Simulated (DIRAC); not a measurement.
# ClGe+ at M06-L/aug-cc-pVDZ (ECP-SO, core potential, basis special Ge:aug-cc-pVDZ-PP)

Aim: the energy change on altering one bond length of ClGe+ at M06-L/aug-cc-pVDZ (ECP-SO, core potential, basis special Ge:aug-cc-pVDZ-PP), from 2 runs. 

Program for the calculation: DIRAC 26.1 (patched).

## 1. Starting point

ClGe+: 2 atoms, total charge +1, spin state singlet.

Bond lengths: Ge1–Cl2 2.246 Å.

## 2. A point of an energy scan at M06-L/aug-cc-pVDZ (ECP-SO, core potential, basis special Ge:aug-cc-pVDZ-PP)

ClGe.mol

```
DIRAC
ClGe
aug-cc-pVDZ
C   2  1           
       32.    1
Ge        0.00000000      0.00000000      0.00000000
LARGE BASIS aug-cc-pVDZ-PP
ECPLIB ECPDS10MDFSO
       17.    1
Cl        0.00000000      0.00000000      4.24426047
LARGE BASIS aug-cc-pVDZ
FINISH
```

dft.inp

```
**DIRAC
.TITLE
 ClGe ECP-SO M06-L
.WAVE FUNCTION
**HAMILTONIAN
.ECP
.DFTAUTO
M06L
**WAVE FUNCTION
.SCF
*END OF INPUT
```

Command:

```bash
$ pam --inp=dft.inp --mol=ClGe.mol --noarch --mw=122 --aw=276
```

The program printed:

```text
SCF - CYCLE
                                   -----------

* Convergence on norm of error vector (gradient).
  Desired convergence:1.000D-07
  Allowed convergence:1.000D-06

* ERGVAL - convergence in total energy
[... 1 line left out ...]
* EVCVAL - convergence in error vector (gradient)
[... 14 lines left out ...]
                                   TOTAL ENERGY
[... 6 lines left out ...]
   Other contributions to the total energy
[... 3 lines left out ...]
   Total energy                             :    -754.58140111923990
[... 30 lines left out ...]
* Occupation in fermion symmetry E1
  * Inactive orbitals
      1/2  1/2  1/2  1/2  3/2  1/2  1/2  3/2  1/2  3/2  1/2  5/2  3/2  1/2  1/2  1/2  1/2  1/2
      3/2
  * Virtual orbitals
      1/2  3/2  1/2  1/2  1/2  3/2  1/2  3/2  5/2  1/2  1/2  3/2  1/2  3/2  1/2  1/2  3/2  5/2
      1/2  1/2  3/2  1/2  3/2  1/2  3/2  5/2  1/2  1/2  3/2  1/2  1/2  3/2  1/2  3/2  5/2  1/2
      3/2  1/2  1/2  1/2

* Occupation of subblocks
                       E1 :   1/2  3/2  5/2
  closed shells (f=1.0000):   13    5    1
 virtual shells (f=0.0000):   23   13    4
tot.num. of pos.erg shells:   36   18    5

* HOMO - LUMO gap:

    E(LUMO) :    -0.38437831 au (symmetry E1 )
  - E(HOMO) :    -0.53265279 au (symmetry E1 )
  ------------------------------------------
    gap     :     0.14827448 au

 * Closing HDF5 checkpoint file
    - Checkpoint file contains all required data, can be used for restarts
    - Checkpoint file closed

*****************************************************
********** E N D   of   D I R A C  output  **********
*****************************************************

>>>> Total WALL time used in DIRAC: 12s
```

It took 12 s on 1 thread of Arm Neoverse V1, shared host; peak memory 0.073 GiB.

## 3. The distorted shape: the energy at M06-L/aug-cc-pVDZ (ECP-SO, core potential, basis special Ge:aug-cc-pVDZ-PP)

mol.mol

```
DIRAC
ClGe
aug-cc-pVDZ
C   2  1 0         A
       32.    1
Ge       -0.17547200      0.00786000     -0.03693900
LARGE BASIS aug-cc-pVDZ-PP
ECPLIB ECPDS10MDFSO
       17.    1
Cl       -0.17368900     -0.00573700      2.09882600
LARGE BASIS aug-cc-pVDZ
FINISH
```

calc.inp

```
**DIRAC
.TITLE
 M06-L on ClGe
.WAVE FUNCTION
.PROPERTIES
**HAMILTONIAN
.ECP
.DFTAUTO
M06L
**WAVE FUNCTION
.SCF
**PROPERTIES
.DIPOLE
*END OF INPUT
```

Command:

```bash
$ pam --inp=calc.inp --mol=mol.mol --noarch --mw=122 --aw=276
```

The program printed:

```text
**************************************************************************
    *****************************  M06-L on ClGe *****************************
    **************************************************************************

 Jobs in this run:
   * Wave function
   * Properties

    **************************************************************************
    ************************** General DIRAC set-up **************************
    **************************************************************************

[... 78 lines left out ...]
  Nuclear contribution to electric dipole moment :  -12.874887399244    0.142468342358   65.889806486859 a.u.;  origin (0,0,0)
[... 125 lines left out ...]
   to improve convergence (default value).
[... 2 lines left out ...]
 * Convergence on norm of error vector (gradient).
[... 1 line left out ...]
   Allowed convergence:1.000D-06
[... 10 lines left out ...]
 * No quadratic convergent Hartree-Fock
[... 104 lines left out ...]
   DFT exchange-correlation energy:               =       -40.3501080803317222
[... 16 lines left out ...]
* Convergence on norm of error vector (gradient).
[... 3 lines left out ...]
* ERGVAL - convergence in total energy
[... 1 line left out ...]
* EVCVAL - convergence in error vector (gradient)
[... 14 lines left out ...]
                                   TOTAL ENERGY
[... 10 lines left out ...]
   Total energy                             :    -754.58794886076953
[... 42 lines left out ...]
* Dipole moment:
[... 1 line left out ...]
          Electronic               Nuclear                  Total
          contribution             contribution             contribution
----------------------------------------------------------------------------
x        31.88242945 Debye       -32.72469962 Debye        -0.84227017 Debye
y        -0.32861785 Debye         0.36211841 Debye         0.03350056 Debye
z      -166.99531501 Debye       167.47518314 Debye         0.47986813 Debye
----------------------------------------------------------------------------
x        12.54351282 a.u.        -12.87488740 a.u.         -0.33137458 a.u.
y        -0.12928821 a.u.          0.14246834 a.u.          0.01318013 a.u.
z       -65.70101184 a.u.         65.88980649 a.u.          0.18879465 a.u.
----------------------------------------------------------------------------

 1 a.u. =   2.54174647 Debye

 * Closing HDF5 checkpoint file
    - Checkpoint file contains all required data, can be used for restarts
    - Checkpoint file closed

*****************************************************
********** E N D   of   D I R A C  output  **********
*****************************************************

>>>> Total WALL time used in DIRAC: 38s
```

It took 38 s on 1 thread of Arm Neoverse V1, shared host; peak memory 0.073 GiB.

## 4. Outcome

At M06-L/aug-cc-pVDZ (ECP-SO, core potential, basis special Ge:aug-cc-pVDZ-PP):

| quantity | value |
| --- | --- |
| run 1, M06-L/aug-cc-pVDZ: total energy | -754.58140 Eh |
| run 1, M06-L/aug-cc-pVDZ: HOMO energy | -14.49 eV |
| run 1, M06-L/aug-cc-pVDZ: LUMO energy | -10.46 eV |
| run 1, M06-L/aug-cc-pVDZ: HOMO–LUMO gap | 4.03 eV |
| distorted shape: total energy | -754.58795 Eh |
| distorted shape: HOMO energy | -14.98 eV |
| distorted shape: LUMO energy | -10.25 eV |
| distorted shape: HOMO–LUMO gap | 4.73 eV |
| energy change with the Ge1–Cl2 bond shortened from 2.246 to 2.136 Å | -0.178 eV |

What this shows: With the Ge1–Cl2 bond shortened from 2.246 to 2.136 Å the energy falls by 0.18 eV (4.1 kcal/mol). The first shape isn't relaxed at this level, so the change isn't measured from a minimum.
